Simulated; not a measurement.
# MgSc: the cost of one run

Computed with an electronic-structure code (DFT PBE, scalar-relativistic, plane waves, PAW, unless a step's input says otherwise).

## (1) The structure to begin with

The structure is tetragonal, space group P4/nmm (No. 129). Conventional cell: a = 4.123 Å, b = 4.123 Å, c = 5.649 Å, α = 90.00°, β = 90.00°, γ = 90.00°. Mg (site symmetry -4m2) is surrounded by 4 Sc at 2.53 Å. Sc (site symmetry 4mm) is surrounded by 4 Mg at 2.53 Å.

Structure file:

```cif
data_structure
_symmetry_space_group_name_H-M 'P 1'
_symmetry_Int_Tables_number 1
_cell_length_a 4.1229
_cell_length_b 4.1229
_cell_length_c 5.6485
_cell_angle_alpha 90.000
_cell_angle_beta 90.000
_cell_angle_gamma 90.000
_cell_volume 96.02
loop_
_atom_site_label
_atom_site_type_symbol
_atom_site_fract_x
_atom_site_fract_y
_atom_site_fract_z
_atom_site_occupancy
Mg1 Mg 0.00000 0.00000 0.00000 1
Mg2 Mg 0.50000 0.50000 0.00000 1
Sc1 Sc 0.00000 0.50000 0.26020 1
Sc2 Sc 0.50000 0.00000 0.73980 1
```

This is candidate A: FeS type (P4/nmm, No. 129).

(A quick probe on a coarse mesh, which set the mesh and smearing, is not shown.)

## (3) A loose first relaxation (candidate A)

input.yaml reads:

```yaml
crystal:
  lattice:
    - [4.1229074432, 0.0, 0.0]
    - [0.0, 4.1229074432, 0.0]
    - [0.0, 0.0, 5.6485010427]
  atoms:
    - { symbol: Mg, position: [0.0, 0.0, 0.0] }
    - { symbol: Mg, position: [0.5, 0.5, 0.0] }
    - { symbol: Sc, position: [0.0, 0.5, 0.2602] }
    - { symbol: Sc, position: [0.5, 0.0, 0.7398] }
basis:
  ecutwfc: 420
kpoints:
  mp_grid: { grid: [4, 4, 4] }
hamiltonian:
  xc: pbe
scf:
  occupations: { method: gaussian, width: 0.1 }
  lower_state_search: "off"
output:
  forces: true
  stress: true
  eigenvalues: true
relax:
  adjacent_minimum: "off"
  f_tol: 0.04
  max_steps: 70
  cell: { stress_tol: 0.4 }
```

The run is started by

```sh
> dft run input.yaml --threads 1 --pin off --max-ram 2560MiB --backend cpu --events-out ev --progress --plain --runs-dir out
```

What time and memory should one allow on 1 thread of Arm Neoverse V1, shared host?

About 46 s, with a peak of 0.36 GiB.
